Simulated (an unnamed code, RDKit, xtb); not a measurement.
# BSi3H8Br: ranking a sample of isomers

Which of a sample of isomers of BSi3H8Br is the most stable in the gas at 298.15 K, and what are its properties? The sample is small against all isomers, and the most stable one of this formula need not be in it.

Plan: many cheap relaxations first (GFN2-xTB), then density-functional screening, relaxation at PBE0-D3(BJ)/def2-SVP, vibrations (at GFN2-xTB) and a final energy. The numbers are computed, not measured.

## 1. Candidates

Isomers were taken from a list of plausible structures; this is a sample, not all of them. That gives 5 candidates.

| label | SMILES | spin |
| --- | --- | --- |
| c103 | B[SiH2][SiH2][SiH2]Br | singlet |
| c249 | B[Si]([SiH3])([SiH3])Br | singlet |
| c537 | B[SiH2][Si@@H]([SiH3])Br | singlet |
| c758 | B[Si@@H](Br)[SiH2][SiH3] | singlet |
| c852 | B[Si@@H]([SiH3])[SiH2]Br | singlet |

Candidates are built by distance geometry, with a force field where one applies, in up to four conformers (letters a to d).

## 2. Search with GFN2-xTB

All 17 starts are relaxed the same way. One of them, c103c (taken from a list of positional isomers, embedded by distance geometry and UFF), in full:

The input, start.xyz:

```xyz
13
c103c
B      0.150147     2.909945     0.335424
Br    -3.734759     1.939164     0.484428
Si     0.468809     1.625714    -1.041788
Si    -0.946025    -0.095834    -0.906161
Si    -3.020529     0.694652    -1.195958
H     -0.881324     3.486351     0.418176
H      0.971735     3.165787     1.145533
H      0.335710     2.279018    -2.354182
H      1.853772     1.095745    -0.924512
H     -0.841382    -0.670202     0.442852
H     -0.642579    -1.077645    -1.915606
H     -3.068076     1.443547    -2.457855
H     -3.935298    -0.451441    -1.363881
```

Command:

```sh
$ xtb start.xyz --gfn 2 --opt
```

The log of the run, cut to the lines that bear on the results:

```text
* xtb version 6.7.1
[...]
          :  # basis functions                  52          :
[...]
          :  # electrons                        30          :
[...]
          :  Hamiltonian                  GFN2-xTB          :
[...]
          :  net charge                          0          :
          :  unpaired electrons                  0          :
[...]
   *** convergence criteria satisfied after 17 iterations ***
[...]
   *** GEOMETRY OPTIMIZATION CONVERGED AFTER 39 ITERATIONS ***
[...]
   *** convergence criteria satisfied after 3 iterations ***
[...]
         ::                     SUMMARY                     ::
         :::::::::::::::::::::::::::::::::::::::::::::::::::::
         :: total energy             -14.583038146398 Eh    ::
         :: gradient norm              0.000750264064 Eh/a0 ::
         :: HOMO-LUMO gap              2.042155694371 eV    ::
         ::.................................................::
         :: SCC energy               -14.687269514790 Eh    ::
         :: -> isotropic ES            0.046251171567 Eh    ::
         :: -> anisotropic ES         -0.004052689385 Eh    ::
         :: -> anisotropic XC         -0.011918967180 Eh    ::
         :: -> dispersion             -0.011346880227 Eh    ::
         :: repulsion energy           0.104231368392 Eh    ::
         :: add. restraining           0.000000000000 Eh    ::
         :: total charge               0.000000000000 e     ::
         :::::::::::::::::::::::::::::::::::::::::::::::::::::
[...]
        15        2.0000           -0.3672443              -9.9932 (HOMO)
        16                         -0.2921965              -7.9511 (LUMO)
[...]
     #   Z          covCN         q      C6AA      α(0)
     1   5 B        2.821     0.169    18.709     7.225
     2  35 Br       0.829    -0.286   192.799    22.387
     3  14 Si       3.701     0.321   101.692    19.313
     4  14 Si       3.704     0.306   102.054    19.346
     5  14 Si       3.606     0.412   100.231    19.224
     6   1 H        0.939    -0.085     5.056     3.515
     7   1 H        0.939    -0.097     5.457     3.652
     8   1 H        0.914    -0.132     6.840     4.091
     9   1 H        0.915    -0.133     6.859     4.096
    10   1 H        0.915    -0.133     6.863     4.098
    11   1 H        0.916    -0.137     7.066     4.158
    12   1 H        0.919    -0.113     6.030     3.841
    13   1 H        0.919    -0.093     5.329     3.611
[...]
     #   Z sym  total        # sym  WBO       # sym  WBO       # sym  WBO
 ---------------------------------------------------------------------------
     1   5 B    3.120 --     6 H    0.992     7 H    0.991     3 Si   0.947
     2  35 Br   1.128 --     5 Si   1.046
     3  14 Si   3.641 --     1 B    0.947     9 H    0.890     8 H    0.890
                             4 Si   0.804
     4  14 Si   3.648 --    10 H    0.892    11 H    0.892     5 Si   0.832
                             3 Si   0.804
     5  14 Si   3.768 --     2 Br   1.046    13 H    0.888    12 H    0.888
                             4 Si   0.832
     6   1 H    0.993 --     1 B    0.992
     7   1 H    0.991 --     1 B    0.991
     8   1 H    0.983 --     3 Si   0.890
     9   1 H    0.982 --     3 Si   0.890
    10   1 H    0.982 --     4 Si   0.892
[...]
molecular dipole:
                 x           y           z       tot (Debye)
 q only:        0.729      -0.529      -0.297
   full:        1.347      -1.402      -0.742       5.289
molecular quadrupole (traceless):
[...]
          | TOTAL ENERGY              -14.583038146398 Eh   |
          | GRADIENT NORM               0.000750264064 Eh/α |
          | HOMO-LUMO GAP               2.042155694371 eV   |
           -------------------------------------------------
[...]
```

## 3. What the search left

17 of the 17 relaxations converged; 2 ended on a minimum already found. 15 distinct structures remain:

| label | start | SMILES after | spin | energy (kcal/mol) |
| --- | --- | --- | --- | --- |
| c103c | drawn | B[SiH2][SiH2][SiH2]Br | singlet | 0.0 |
| c758d | drawn | B[Si@@H](Br)[SiH2][SiH3] | singlet | 0.1 |
| c852a | drawn | B[Si@@H]([SiH3])[SiH2]Br | singlet | 0.1 |
| c103b | drawn | B[SiH2][SiH2][SiH2]Br | singlet | 0.5 |
| c852b | drawn | B[Si@@H]([SiH3])[SiH2]Br | singlet | 0.5 |
| c758a | drawn | B[Si@@H](Br)[SiH2][SiH3] | singlet | 0.5 |
| c537c | drawn | B[SiH2][Si@@H]([SiH3])Br | singlet | 0.7 |
| c852d | drawn | B[Si@@H]([SiH3])[SiH2]Br | singlet | 1.0 |
| c537a | drawn | B[SiH2][Si@@H]([SiH3])Br | singlet | 1.2 |
| c758b | drawn | B[Si@@H](Br)[SiH2][SiH3] | singlet | 1.4 |
| c758c | drawn | B[Si@@H](Br)[SiH2][SiH3] | singlet | 1.4 |
| c103d | drawn | B[SiH2][SiH2][SiH2]Br | singlet | 1.4 |
| c537b | drawn | B[SiH2][Si@@H]([SiH3])Br | singlet | 1.6 |
| c537d | drawn | B[SiH2][Si@@H]([SiH3])Br | singlet | 1.7 |
| c249a | drawn | B[Si]([SiH3])([SiH3])Br | singlet | 1.8 |

## 4. Screening with a density functional

A choice of the minima (the low ones first, few conformers of a pattern, up to a cap) and the lowest that fell apart get a single point at r2SCAN-D4/def2-SVP on the tight-binding geometry, and one at HF/STO-3G for comparison. The lowest singlets are also tried as triplets at the same geometry (label ending in t). Within 40 kcal/mol but not screened, among others: c852d, c758b, c758c, c103d, c537b, c537d. The first, c103c:

The input, input.yaml:

```yaml
crystal:
  periodic: [false, false, false]
  atoms:
    - {symbol: B, position_ang: [0.510946, 2.919019, 0.500540]}
    - {symbol: Br, position_ang: [-3.761095, 2.283203, -0.161383]}
    - {symbol: Si, position_ang: [0.513607, 1.820290, -1.095712]}
    - {symbol: Si, position_ang: [-0.950475, 0.005642, -0.802818]}
    - {symbol: Si, position_ang: [-3.162167, 0.453820, -1.317153]}
    - {symbol: H, position_ang: [-0.296185, 3.749688, 0.661656]}
    - {symbol: H, position_ang: [1.268451, 2.728799, 1.373164]}
    - {symbol: H, position_ang: [0.039285, 2.452016, -2.344870]}
    - {symbol: H, position_ang: [1.792872, 1.212018, -1.510676]}
    - {symbol: H, position_ang: [-0.955658, -0.488764, 0.586492]}
    - {symbol: H, position_ang: [-0.613967, -1.189651, -1.591960]}
    - {symbol: H, position_ang: [-3.447169, 0.872966, -2.688884]}
    - {symbol: H, position_ang: [-4.228245, -0.474247, -0.941925]}
basis:
  gaussian:
    orbitals: def2-SVP
hamiltonian:
  xc: {name: r2SCAN}
  dispersion: d4
scf:
  lower_state_search: off
output: {orbitals: {seedname: orbitals}}
```

Command:

```sh
$ dft run input.yaml --threads 2 --pin off --max-ram 5220MiB --events-out events.jsonl --progress --plain --runs-dir runs
```

The log of the run, cut to the lines that bear on the results:

```text
Warning: RAYON_NUM_THREADS=2 ignored (pool sized by the plan → 2); use --threads N
Functional definition: r2SCAN
  name "r2SCAN"
[...]
1551 factors; their error is unknown
[...]
mean field -94466.23789933 eV, -3471.5702112845 hartree, gradient 2.5e-6 eV, S^2 0.000000; 0 other end points of the search recorded, 0 dependent functions left out
reference -94466.23791199 eV, -3471.5702117497 hartree; 45, 45 occupied and 95, 95 virtual orbitals, 1551 factors
Total energy: -94466.33276936 eV, -3471.5736976937 hartree
Checks for a lower state left out: stability, starts, cluster_reference, orbital_swaps, neighbouring_geometries, increment
```

Wall time 3.3 s (2 threads of Intel Xeon Platinum 8259CL at 2.50GHz (Skylake/Cascade Lake), shared host); peak memory 0.21 GiB.

Relative energies in kcal/mol, each column from its lowest structure that stays in one piece:

| label | SMILES | spin | GFN2-xTB | HF/STO-3G | r2SCAN-D4/def2-SVP |
| --- | --- | --- | --- | --- | --- |
| c249a | B[Si]([SiH3])([SiH3])Br | singlet | 1.8 | 0.3 | 0.0 |
| c852b | B[Si@@H]([SiH3])[SiH2]Br | singlet | 0.5 | 0.0 | 1.2 |
| c852a | B[Si@@H]([SiH3])[SiH2]Br | singlet | 0.1 | 1.0 | 1.3 |
| c758d | B[Si@@H](Br)[SiH2][SiH3] | singlet | 0.1 | 1.3 | 2.8 |
| c537a | B[SiH2][Si@@H]([SiH3])Br | singlet | 1.2 | 2.1 | 3.1 |
| c758a | B[Si@@H](Br)[SiH2][SiH3] | singlet | 0.5 | 1.2 | 3.3 |
| c537c | B[SiH2][Si@@H]([SiH3])Br | singlet | 0.7 | 2.4 | 3.4 |
| c103c | B[SiH2][SiH2][SiH2]Br | singlet | 0.0 | 2.6 | 3.8 |
| c103b | B[SiH2][SiH2][SiH2]Br | singlet | 0.5 | 2.6 | 4.0 |
| c249at | B[Si]([SiH3])([SiH3])Br | triplet | – | – | 66.0 |
| c852bt | B[Si@@H]([SiH3])[SiH2]Br | triplet | – | – | 71.1 |

## 5. Third filter: density-functional geometries

5 candidates are relaxed at PBE0-D3(BJ)/def2-SVP (chosen among the lowest in one piece, one conformer a pattern). The first, c249a:

The input, input.yaml:

```yaml
crystal:
  periodic: [false, false, false]
  atoms:
    - {symbol: B, position_ang: [0.076938, -0.908281, -0.046171]}
    - {symbol: Br, position_ang: [2.574033, 1.490972, -0.107813]}
    - {symbol: Si, position_ang: [0.523024, 0.759072, -0.918172]}
    - {symbol: Si, position_ang: [0.913098, 0.598710, -3.231410]}
    - {symbol: Si, position_ang: [-0.901747, 2.558608, -0.405984]}
    - {symbol: H, position_ang: [0.749434, -1.425046, 0.757829]}
    - {symbol: H, position_ang: [-0.925669, -1.442719, -0.330642]}
    - {symbol: H, position_ang: [-0.343492, 0.184788, -3.859989]}
    - {symbol: H, position_ang: [1.941558, -0.384904, -3.571710]}
    - {symbol: H, position_ang: [1.310462, 1.888903, -3.793357]}
    - {symbol: H, position_ang: [-0.446351, 3.793995, -1.042286]}
    - {symbol: H, position_ang: [-1.021890, 2.801761, 1.031908]}
    - {symbol: H, position_ang: [-2.229699, 2.227636, -0.928244]}
basis:
  gaussian: {orbitals: def2-SVP}
relax: {f_tol: 0.006}
scf: {lower_state_search: off}
hamiltonian: {xc: {name: PBE0}, dispersion: d3bj}
magnetization: {spin_polarized: false, initial_magnetization: 0}
```

Command:

```sh
$ dft run input.yaml --threads 2 --pin off --max-ram 5220MiB --events-out events.jsonl --progress --plain --runs-dir runs
```

The log of the run, cut to the lines that bear on the results:

```text
Warning: RAYON_NUM_THREADS=2 ignored (pool sized by the plan → 2); use --threads N
[...]
Functional definition: PBE0
  name "PBE0"
[...]
1449 factors; integrals over basis functions are off by at most 4.4e-4 eV
[...]
mean field -94450.11074283 eV, -3470.9775492146 hartree, gradient 7.7e-6 eV, S^2 0.000000; 0 other end points of the search recorded, 0 dependent functions left out
[...]
reference -94450.11077668 eV, -3470.9775504586 hartree; 45, 45 occupied and 95, 95 virtual orbitals, 1449 factors
relax step   1: F+E_penalty+E_count = -94450.48279356 eV  Δ(F+E_penalty+E_count) = +0.000e0 eV  max|allowed force component| = 1.223e0 eV/Å  Δτ_max = 0.0000 Å  (13 SCF iters, accepted)
[...]
relax step   7: F+E_penalty+E_count = -94450.68054710 eV  Δ(F+E_penalty+E_count) = -1.867e-4 eV  max|allowed force component| = 6.189e-3 eV/Å  Δτ_max = 0.0121 Å  (14 SCF iters, accepted)
[...]
Atom 4 at    -0.891830     2.520943    -0.440485 Å, force     0.000408     0.000234    -0.001229 eV/Å
Atom 5 at     0.713243    -1.502049     0.777409 Å, force     0.000119     0.002250    -0.003767 eV/Å
Atom 6 at    -0.983459    -1.350711    -0.421638 Å, force     0.003829     0.001203    -0.000575 eV/Å
Atom 7 at    -0.435769     0.199245    -3.776477 Å, force     0.001649     0.000920     0.001085 eV/Å
Atom 8 at     1.914973    -0.409914    -3.537258 Å, force    -0.001180     0.000092     0.001392 eV/Å
Atom 9 at     1.280787     1.935921    -3.754000 Å, force    -0.000093    -0.000500    -0.001055 eV/Å
Atom 10 at    -0.419479     3.772681    -1.104325 Å, force    -0.000731     0.000055     0.000123 eV/Å
Atom 11 at    -1.023918     2.754740     1.028869 Å, force     0.000403    -0.001327    -0.000941 eV/Å
Atom 12 at    -2.220701     2.126932    -1.002747 Å, force     0.002203     0.000239     0.000392 eV/Å
Dipole moment:    -0.290772    -0.120587    -0.103579 e Å
Checks for a lower state left out: stability, starts, cluster_reference, orbital_swaps, neighbouring_geometries, increment
```

It took 37 s on 2 threads of Intel Xeon Platinum 8259CL at 2.50GHz (Skylake/Cascade Lake), shared host; peak memory 0.37 GiB.

Energy change by step (eV): 0.0000, -0.1512, -0.1884, -0.1944, -0.1962, -0.1976, -0.1978, -0.1978.

After the run. Bond lengths: B1–Si3 1.988 Å, Br2–Si3 2.258 Å, Si3–Si4 2.351 Å, Si3–Si5 2.351 Å, B1–H6 1.206 Å, B1–H7 1.210 Å, Si4–H8 1.496 Å, Si4–H9 1.494 Å, Si4–H10 1.494 Å, Si5–H11 1.494 Å, Si5–H12 1.494 Å, Si5–H13 1.496 Å. Some angles: B1–Si3–Br2 114.5°, B1–Si3–Si4 110.8°, B1–Si3–Si5 110.8°, Br2–Si3–Si4 106.4°, Br2–Si3–Si5 106.4°, Si4–Si3–Si5 107.5°, Si3–B1–H6 123.6°, Si3–B1–H7 117.3°, Si3–Si4–H8 109.4°, Si3–Si4–H9 110.4°.

## 6. Ranking at PBE0-D3(BJ)/def2-SVP

| label | spin | r2SCAN-D4/def2-SVP (kcal/mol) | PBE0-D3(BJ)/def2-SVP, relaxed (kcal/mol) | time | note |
| --- | --- | --- | --- | --- | --- |
| c103c | singlet | 3.8 | 0.0 | 2.9 min | rearranged to [BH2]1[SiH2][SiH2][SiH2][Br]1 ‡ |
| c537a | singlet | 3.1 | 6.3 | 2.7 min | rearranged to [SiH3][SiH]1[SiH2][BH2][Br]1 ‡ |
| c249a | singlet | 0.0 | 6.5 | 37 s |  |
| c852b | singlet | 1.2 | 6.7 | 71 s |  |
| c758d | singlet | 2.8 | 7.7 | 1.7 min |  |

‡ marks the bonded skeleton alone, with all bonds drawn single: no Lewis structure was assigned that passes a check against the bond lengths.

c103c: Bond lengths: B1–Br2 2.247 Å, B1–Si3 2.020 Å, Si3–Si4 2.352 Å, Br2–Si5 2.319 Å, Si4–Si5 2.351 Å, B1–H6 1.212 Å, B1–H7 1.212 Å, Si3–H8 1.500 Å, Si3–H9 1.499 Å, Si4–H10 1.496 Å, Si4–H11 1.496 Å, Si5–H12 1.491 Å, Si5–H13 1.491 Å. Some angles: B1–Br2–Si5 102.3°, Br2–B1–Si3 102.9°, B1–Si3–Si4 104.1°, Si3–Si4–Si5 100.6°, Br2–Si5–Si4 103.6°, Br2–B1–H6 97.7°, Br2–B1–H7 101.5°, Si3–B1–H6 117.4°, Si3–B1–H7 115.7°, B1–Si3–H8 115.6°.

c537a: Bond lengths: B1–Br2 2.373 Å, B1–Si3 2.033 Å, Br2–Si4 2.341 Å, Si3–Si4 2.337 Å, Si4–Si5 2.343 Å, B1–H6 1.208 Å, B1–H7 1.211 Å, Si3–H8 1.497 Å, Si3–H9 1.497 Å, Si4–H10 1.495 Å, Si5–H11 1.492 Å, Si5–H12 1.494 Å, Si5–H13 1.495 Å. Some angles: B1–Br2–Si4 80.9°, Br2–B1–Si3 94.1°, B1–Si3–Si4 88.6°, Br2–Si4–Si3 87.5°, Br2–Si4–Si5 103.4°, Si3–Si4–Si5 116.8°, Br2–B1–H6 100.5°, Br2–B1–H7 98.7°, Si3–B1–H6 121.0°, Si3–B1–H7 115.4°.

c249a: Bond lengths: B1–Si3 1.988 Å, Br2–Si3 2.258 Å, Si3–Si4 2.351 Å, Si3–Si5 2.351 Å, B1–H6 1.206 Å, B1–H7 1.210 Å, Si4–H8 1.496 Å, Si4–H9 1.494 Å, Si4–H10 1.494 Å, Si5–H11 1.494 Å, Si5–H12 1.494 Å, Si5–H13 1.496 Å. Some angles: B1–Si3–Br2 114.5°, B1–Si3–Si4 110.8°, B1–Si3–Si5 110.8°, Br2–Si3–Si4 106.4°, Br2–Si3–Si5 106.4°, Si4–Si3–Si5 107.5°, Si3–B1–H6 123.6°, Si3–B1–H7 117.3°, Si3–Si4–H8 109.4°, Si3–Si4–H9 110.4°.

c852b: Bond lengths: B1–Si3 1.995 Å, Si3–Si4 2.359 Å, Br2–Si5 2.241 Å, Si3–Si5 2.344 Å, B1–H6 1.207 Å, B1–H7 1.209 Å, Si3–H8 1.497 Å, Si4–H9 1.495 Å, Si4–H10 1.495 Å, Si4–H11 1.493 Å, Si5–H12 1.492 Å, Si5–H13 1.493 Å. Some angles: B1–Si3–Si4 106.6°, B1–Si3–Si5 110.5°, Si4–Si3–Si5 102.3°, Br2–Si5–Si3 108.4°, B1–Si3–H8 116.8°, Si4–Si3–H8 109.7°, Si5–Si3–H8 109.8°, Si3–B1–H6 122.8°, Si3–B1–H7 118.8°, Si3–Si4–H9 108.5°.

## 7. Vibrations and thermal terms

The lowest few in one piece go on as finalists. In this search the thermal terms come from GFN2-xTB at its own nearest minimum. The first, c103c:

The input, start.xyz:

```xyz
13
c103c
B     -0.452245     2.870932     0.259609
Br    -2.562677     2.854002    -0.511028
Si     0.525876     1.714560    -1.076550
Si    -0.740775    -0.265319    -1.158626
Si    -2.915044     0.601485    -0.933739
H     -0.268410     4.067868     0.202032
H     -0.594302     2.392886     1.364329
H      0.555584     2.232823    -2.483856
H      1.926316     1.349661    -0.686120
H     -0.534826    -1.161999     0.021368
H     -0.725566    -1.090265    -2.406620
H     -3.773354     0.632238    -2.152648
H     -3.730378     0.145926     0.228319
```

Command:

```sh
$ xtb start.xyz --gfn 2 --ohess tight
```

The log of the run, cut to the lines that bear on the results:

```text
* xtb version 6.7.1
[...]
          :  # basis functions                  52          :
[...]
          :  # electrons                        30          :
[...]
          :  Hamiltonian                  GFN2-xTB          :
[...]
          :  net charge                          0          :
          :  unpaired electrons                  0          :
[...]
   *** convergence criteria satisfied after 18 iterations ***
[...]
   *** GEOMETRY OPTIMIZATION CONVERGED AFTER 58 ITERATIONS ***
[...]
   *** convergence criteria satisfied after 3 iterations ***
[...]
         ::                     SUMMARY                     ::
         :::::::::::::::::::::::::::::::::::::::::::::::::::::
         :: total energy             -14.588082758243 Eh    ::
         :: gradient norm              0.000154856783 Eh/a0 ::
         :: HOMO-LUMO gap              2.911075815365 eV    ::
         ::.................................................::
         :: SCC energy               -14.681105893867 Eh    ::
         :: -> isotropic ES            0.055496514628 Eh    ::
         :: -> anisotropic ES         -0.001474057660 Eh    ::
         :: -> anisotropic XC         -0.007185528328 Eh    ::
         :: -> dispersion             -0.012514439383 Eh    ::
         :: repulsion energy           0.093023135624 Eh    ::
         :: add. restraining           0.000000000000 Eh    ::
         :: total charge               0.000000000000 e     ::
         :::::::::::::::::::::::::::::::::::::::::::::::::::::
[...]
        15        2.0000           -0.3530510              -9.6070 (HOMO)
        16                         -0.2460707              -6.6959 (LUMO)
[...]
molecular dipole:
                 x           y           z       tot (Debye)
 q only:       -0.311      -1.511      -0.497
   full:        0.033      -1.546      -0.219       3.971
molecular quadrupole (traceless):
[...]
          | TOTAL ENERGY              -14.588082758278 Eh   |
          | TOTAL ENTHALPY            -14.505746825209 Eh   |
          | TOTAL FREE ENERGY         -14.552227308114 Eh   |
          | GRADIENT NORM               0.000154775200 Eh/α |
[...]
```

## 8. Zero-point energy and free-energy terms

As xtb prints them, at 298.15 K, with its own treatment of low modes:

| label | SMILES | spin | lowest mode (cm⁻¹) | zero-point (kcal/mol) | G − E (kcal/mol) |
| --- | --- | --- | --- | --- | --- |
| c103c | [BH2]1[SiH2][SiH2][SiH2][Br]1 ‡ | singlet | 36 | 44.8 | 22.5 |
| c537a | [SiH3][SiH]1[SiH2][BH2][Br]1 ‡ | singlet | 27 | 44.1 | 20.9 |
| c249a | B[Si]([SiH3])([SiH3])Br | singlet | 46 | 43.4 | 19.0 |
| c852b | B[Si@@H]([SiH3])[SiH2]Br | singlet | 18 | 43.9 | 19.9 |
| c758d | B[Si@@H](Br)[SiH2][SiH3] | singlet | 18 | 43.6 | 19.8 |

‡ marks the bonded skeleton alone, with all bonds drawn single: no Lewis structure was assigned that passes a check against the bond lengths.

(Part 1 of 2 ends here.)
